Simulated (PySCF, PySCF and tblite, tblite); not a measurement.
# C₇H₉N: conformers and averaged spectra, part 2 of 2

PySCF and tblite. Atoms count from 0.

## (4) Averages: properties at PBE0/pcSseg-1

The job: settings as JSON, then the geometry in Å.

```
{"job": {"study": "conf", "smiles": "CC#C[C@H]1CC=NC1", "search": {"seed": 8800, "n_embed": 60, "ff_keep": 14, "window": 1.5, "nmax": 10, "temps": [100, 273.15, 298.15, 500, 800], "t_ref": 298.15, "order": 0.001, "w0": 50.0}, "level": {"nmr": {"xc": "PBE0", "basis": "pcSseg-1"}}, "kind": "conf"}, "charge": 0, "multiplicity": 1}
C      3.311521    -0.538827    -0.198404
C      1.942714    -0.069396    -0.210637
C      0.814115     0.334450    -0.222313
C     -0.563896     0.780431    -0.229197
C     -1.406989     0.064515    -1.306773
C     -2.515917    -0.534287    -0.489932
N     -2.462556    -0.354524     0.752714
C     -1.297094     0.413882     1.099805
H      3.446603    -1.315244    -0.951417
H      3.555483    -0.951089     0.780642
H      3.991898     0.284844    -0.414329
H     -0.584616     1.863879    -0.379444
H     -0.841942    -0.719644    -1.815781
H     -1.797056     0.746064    -2.064011
H     -3.320312    -1.098866    -0.935169
H     -0.667044    -0.191074     1.757490
H     -1.611908     1.296915     1.660059
```

Standard output:

```text
conformer  sym    E(xTB)   E(DFT)   G(298.15 K)  weight  dipole/D
    1     C1      0.000    0.000    0.000   1.0000    2.119

mean shielding (ppm) by class
class atoms           100 K   273.15 K   298.15 K      500 K      800 K
  0 C  0            182.114    182.114    182.114    182.114    182.114
  1 C  1            104.121    104.121    104.121    104.121    104.121
  2 C  2              96.14      96.14      96.14      96.14      96.14
  3 C  3            160.233    160.233    160.233    160.233    160.233
  4 C  4            135.717    135.717    135.717    135.717    135.717
  5 C  5             19.005     19.005     19.005     19.005     19.005
  6 N  6           -118.653   -118.653   -118.653   -118.653   -118.653
  7 C  7             110.87     110.87     110.87     110.87     110.87
  8 H  8,9,10        29.734     29.734     29.734     29.734     29.734
  9 H  11             28.83      28.83      28.83      28.83      28.83
 10 H  12            28.999     28.999     28.999     28.999     28.999
 11 H  13            28.748     28.748     28.748     28.748     28.748
 12 H  14            24.404     24.404     24.404     24.404     24.404
 13 H  15              27.4       27.4       27.4       27.4       27.4
 14 H  16             27.08      27.08      27.08      27.08      27.08
```

Wall time 69 s (1 thread of AMD EPYC, shared host). This counts the runs that the step sums up.

The search (ETKDG and KDG, MMFF94s, GFN2-xTB) embedded 60 structures, kept 2 distinct ones after the force field and 1 after xTB; 1 was carried on (window 1.5 kcal/mol at the search's own energies). Energies: PBE0/pcSseg-1 with D3(BJ).

The conformers at 298 K:

```csv
no.,group,mirror pair,ΔE xTB,ΔE DFT,ΔG,weight (%),μ (D),"A, B, C (GHz)"
1,C1,no,0.00,0.00,0.00,100.0,2.12,"5.51, 1.06, 0.99"
```

Energies in kcal/mol. ΔG holds xTB vibrations and rotation, symmetry numbers and mirror pairs.

Shifts against references run at the same level ($^{13}$C TMS 186.9, $^{15}$N NH3 267.7, $^{1}$H TMS 31.72 ppm of shielding), by class of atoms, at 298 K:

```csv
atoms,environment,average
C5,C=N carbon,167.9
C2,alkyne carbon,90.8
C1,alkyne carbon,82.8
C7,sp3 CH2 bonded to N,76.1
C4,sp3 CH2 in a ring,51.2
C3,propargylic sp3 CH,26.7
C0,propargylic methyl carbon,4.8
H14,hydrogen on a C=N carbon,7.31
H16,hydrogen on an sp3 CH2 bonded to N,4.64
H15,hydrogen on an sp3 CH2 bonded to N,4.32
H13,hydrogen on an sp3 CH2 in a ring,2.97
H11,hydrogen on a propargylic sp3 CH,2.89
H12,hydrogen on an sp3 CH2 in a ring,2.72
"H8, H9, H10",hydrogen on a propargylic methyl carbon,1.98
N6,imine nitrogen,386.4
```

Effective distances for nuclear Overhauser effects, ⟨r⁻⁶⟩^(−1/6) over all pairs of two classes (Å): H12···H13 1.77; H15···H16 1.77; H11···H16 2.35; H11···H13 2.36; H13···H14 2.65; H12···H14 2.66; H11···H12 2.97; H11···H15 2.97.

## (5) Shieldings, conformer 1: WP04/pcSseg-1 in acetone

The job: settings as JSON, then the geometry in Å.

```
{"job": {"xc": "WP04", "basis": "pcSseg-1", "solvent": "acetone", "kind": "nmr", "pop": false}, "charge": 0, "multiplicity": 1}
C      3.311521    -0.538827    -0.198404
C      1.942714    -0.069396    -0.210637
C      0.814115     0.334450    -0.222313
C     -0.563896     0.780431    -0.229197
C     -1.406989     0.064515    -1.306773
C     -2.515917    -0.534287    -0.489932
N     -2.462556    -0.354524     0.752714
C     -1.297094     0.413882     1.099805
H      3.446603    -1.315244    -0.951417
H      3.555483    -0.951089     0.780642
H      3.991898     0.284844    -0.414329
H     -0.584616     1.863879    -0.379444
H     -0.841942    -0.719644    -1.815781
H     -1.797056     0.746064    -2.064011
H     -3.320312    -1.098866    -0.935169
H     -0.667044    -0.191074     1.757490
H     -1.611908     1.296915     1.660059
```

Standard output:

```text
coarse grid: 14248 points
cycle   1  E = -334.6870276808  dE =  1.011e+00  |g| = 6.803e-01  |ddm| = 4.267e+00
cycle   2  E = -334.6294504992  dE =  5.758e-02  |g| = 8.501e-01  |ddm| = 1.513e+00
cycle   3  E = -334.7923469190  dE = -1.629e-01  |g| = 2.510e-01  |ddm| = 8.820e-01
cycle   4  E = -334.8059723328  dE = -1.363e-02  |g| = 4.023e-02  |ddm| = 1.935e-01
cycle   5  E = -334.8063240558  dE = -3.517e-04  |g| = 9.981e-03  |ddm| = 5.189e-02
cycle   6  E = -334.8063404360  dE = -1.638e-05  |g| = 5.243e-03  |ddm| = 1.310e-02
cycle   7  E = -334.8063463759  dE = -5.940e-06  |g| = 2.102e-03  |ddm| = 5.551e-03
final grid: 137800 points
cycle   8  E = -334.8807705672  dE = -5.959e-05  |g| = 9.675e-03  |ddm| = 6.539e-02
cycle   9  E = -334.8807340011  dE =  3.657e-05  |g| = 1.572e-02  |ddm| = 2.036e-02
cycle  10  E = -334.8807898570  dE = -5.586e-05  |g| = 4.237e-03  |ddm| = 1.312e-02
cycle  11  E = -334.8807942957  dE = -4.439e-06  |g| = 3.659e-04  |ddm| = 3.359e-03
cycle  12  E = -334.8807943225  dE = -2.681e-08  |g| = 1.482e-04  |ddm| = 5.463e-04
cycle  13  E = -334.8807943279  dE = -5.430e-09  |g| = 2.777e-05  |ddm| = 1.873e-04
cycle  14  E = -334.8807943281  dE = -1.464e-10  |g| = 1.141e-05  |ddm| = 3.092e-05
converged SCF energy = -334.8807943281

GIAO shielding tensors (ppm)
atom      isotropic    diamagn.    paramagn.     s11        s22        s33       span
  0 C      169.013     257.220     -88.207    161.693    161.724    183.623     21.930
  1 C       97.702     268.225    -170.522     14.442     17.984    260.682    246.240
  2 C       90.474     263.063    -172.589     -7.362      1.811    276.972    284.334
  3 C      145.125     254.797    -109.672    122.591    155.671    157.113     34.522
  4 C      122.405     253.156    -130.751     89.980    121.411    155.825     65.845
  5 C        0.915     256.150    -255.235    -99.431     11.208     90.969    190.400
  6 N     -106.647     332.163    -438.810   -413.245   -105.003    198.306    611.551
  7 C       98.170     251.279    -153.110     54.458     99.586    140.465     86.008
  8 H       29.922      30.162      -0.240     24.973     28.401     36.393     11.420
  9 H       29.915      30.692      -0.777     24.953     28.379     36.414     11.461
 10 H       29.892      27.693       2.199     25.032     28.099     36.544     11.512
 11 H       28.936      32.006      -3.070     25.335     26.884     34.588      9.253
 12 H       29.172      32.724      -3.552     25.159     29.536     32.822      7.662
 13 H       28.849      29.849      -1.000     25.204     27.370     33.974      8.769
 14 H       24.650      28.591      -3.940     23.329     24.450     26.173      2.844
 15 H       27.887      33.130      -5.243     24.061     29.035     30.565      6.504
 16 H       27.517      30.500      -2.983     24.042     26.947     31.562      7.520
```

Run time: 46 s. Hardware: 1 thread of AMD EPYC, shared host; peak memory 0.93 GiB.

In short: HOMO -8.18 eV, LUMO -2.14 eV; dipole 2.70 D.

## (6) Single-point energy, conformer 1: r2SCAN/cc-pVDZ in acetone

Changed since step 5:

```diff
@@ -1,2 +1,2 @@
-{"job": {"xc": "WP04", "basis": "pcSseg-1", "solvent": "acetone", "kind": "nmr", "pop": false}, "charge": 0, "multiplicity": 1}
+{"job": {"xc": "r2SCAN", "basis": "cc-pVDZ", "solvent": "acetone", "kind": "sp"}, "charge": 0, "multiplicity": 1}
 C      3.311521    -0.538827    -0.198404
```

Standard output:

```text
coarse grid: 63632 points
cycle   1  E = -326.5960776604  dE =  9.629e-01  |g| = 4.656e-01  |ddm| = 8.358e+00
cycle   2  E = -326.5772258074  dE =  1.885e-02  |g| = 5.534e-01  |ddm| = 2.149e+00
cycle   3  E = -326.6510684736  dE = -7.384e-02  |g| = 1.777e-01  |ddm| = 1.103e+00
cycle   4  E = -326.6582804779  dE = -7.212e-03  |g| = 3.556e-02  |ddm| = 2.734e-01
cycle   5  E = -326.6585834068  dE = -3.029e-04  |g| = 6.855e-03  |ddm| = 7.426e-02
cycle   6  E = -326.6585922000  dE = -8.793e-06  |g| = 3.405e-03  |ddm| = 1.721e-02
cycle   7  E = -326.6585949510  dE = -2.751e-06  |g| = 1.300e-03  |ddm| = 7.197e-03
final grid: 137800 points
cycle   8  E = -326.6614905857  dE =  1.037e-06  |g| = 3.623e-03  |ddm| = 2.235e-02
cycle   9  E = -326.6614714667  dE =  1.912e-05  |g| = 9.315e-03  |ddm| = 1.711e-02
cycle  10  E = -326.6614939564  dE = -2.249e-05  |g| = 3.912e-04  |ddm| = 1.234e-02
cycle  11  E = -326.6614939923  dE = -3.593e-08  |g| = 1.064e-04  |ddm| = 7.419e-04
cycle  12  E = -326.6614939947  dE = -2.442e-09  |g| = 3.888e-05  |ddm| = 1.909e-04
cycle  13  E = -326.6614939951  dE = -3.415e-10  |g| = 7.609e-06  |ddm| = 6.339e-05
converged SCF energy = -326.6614939951
```

Run time: 36 s. Hardware: 1 thread of AMD EPYC, shared host.

Key values: HOMO -5.82 eV, LUMO -0.61 eV; dipole 2.38 D.

## (7) Boltzmann average: properties at WP04/pcSseg-1 in acetone

Changed since step 4:

```diff
@@ -1,2 +1,2 @@
-{"job": {"study": "conf", "smiles": "CC#C[C@H]1CC=NC1", "search": {"seed": 8800, "n_embed": 60, "ff_keep": 14, "window": 1.5, "nmax": 10, "temps": [100, 273.15, 298.15, 500, 800], "t_ref": 298.15, "order": 0.001, "w0": 50.0}, "level": {"nmr": {"xc": "PBE0", "basis": "pcSseg-1"}}, "kind": "conf"}, "charge": 0, "multiplicity": 1}
+{"job": {"study": "conf", "smiles": "CC#C[C@H]1CC=NC1", "search": {"seed": 8800, "n_embed": 60, "ff_keep": 14, "window": 1.5, "nmax": 10, "temps": [100, 273.15, 298.15, 500, 800], "t_ref": 298.15, "order": 0.001, "w0": 50.0}, "level": {"nmr": {"xc": "WP04", "basis": "pcSseg-1", "solvent": "acetone"}, "sp": {"xc": "r2SCAN", "basis": "cc-pVDZ", "solvent": "acetone"}, "change": "WP04/pcSseg-1; solvent acetone; energies r2SCAN/cc-pVDZ", "top": 4}, "kind": "conf"}, "charge": 0, "multiplicity": 1}
 C      3.311521    -0.538827    -0.198404
```

Standard output:

```text
conformer  sym    E(xTB)   E(DFT)   G(298.15 K)  weight  dipole/D
    1     C1      0.000    0.000    0.000   1.0000    2.379

mean shielding (ppm) by class
class atoms           100 K   273.15 K   298.15 K      500 K      800 K
  0 C  0            169.013    169.013    169.013    169.013    169.013
  1 C  1             97.702     97.702     97.702     97.702     97.702
  2 C  2             90.474     90.474     90.474     90.474     90.474
  3 C  3            145.125    145.125    145.125    145.125    145.125
  4 C  4            122.405    122.405    122.405    122.405    122.405
  5 C  5              0.915      0.915      0.915      0.915      0.915
  6 N  6           -106.647   -106.647   -106.647   -106.647   -106.647
  7 C  7              98.17      98.17      98.17      98.17      98.17
  8 H  8,9,10         29.91      29.91      29.91      29.91      29.91
  9 H  11            28.936     28.936     28.936     28.936     28.936
 10 H  12            29.172     29.172     29.172     29.172     29.172
 11 H  13            28.849     28.849     28.849     28.849     28.849
 12 H  14             24.65      24.65      24.65      24.65      24.65
 13 H  15            27.887     27.887     27.887     27.887     27.887
 14 H  16            27.517     27.517     27.517     27.517     27.517
```

It took 82 s on 1 thread of AMD EPYC, shared host. This counts the runs that the step sums up.

Against the first level, at 298 K (shieldings, ppm; largest changes first):

```csv
atoms,PBE0/pcSseg-1,WP04/pcSseg-1 in acetone,change
C5,19.0,0.9,-18.1
C3,160.2,145.1,-15.1
C4,135.7,122.4,-13.3
C0,182.1,169.0,-13.1
C7,110.9,98.2,-12.7
N6,-118.7,-106.6,+12.0
C1,104.1,97.7,-6.4
C2,96.1,90.5,-5.7
H15,27.40,27.89,+0.49
H16,27.08,27.52,+0.44
```

Weights: from PBE0/pcSseg-1 energies 1: 100 %; from r2SCAN/cc-pVDZ in acetone energies 1: 100 % (with a dispersion term where the level has one and the same thermal terms, so they don't follow from the SCF energies alone). Times: 69 s and 82 s.

## (8) Outcome

The summary covers parts 1 to 2.

```
                                quantity                                                 value
                              conformers  1; the first in weight is no. 1 (C1), 100 % at 298 K
                 root-mean-square dipole                                                2.12 D
averaged $^{13}$C shifts (PBE0/pcSseg-1)          167.9, 90.8, 82.8, 76.1, 51.2, 26.7, 4.8 ppm
 averaged $^{1}$H shifts (PBE0/pcSseg-1)          7.31, 4.64, 4.32, 2.97, 2.89, 2.72, 1.98 ppm
```

**Reading.** The search found one conformer in the window, so the averages are its own values. Between PBE0/pcSseg-1 and WP04/pcSseg-1 in acetone, C5 changes most, by 18.1 ppm of raw shielding.
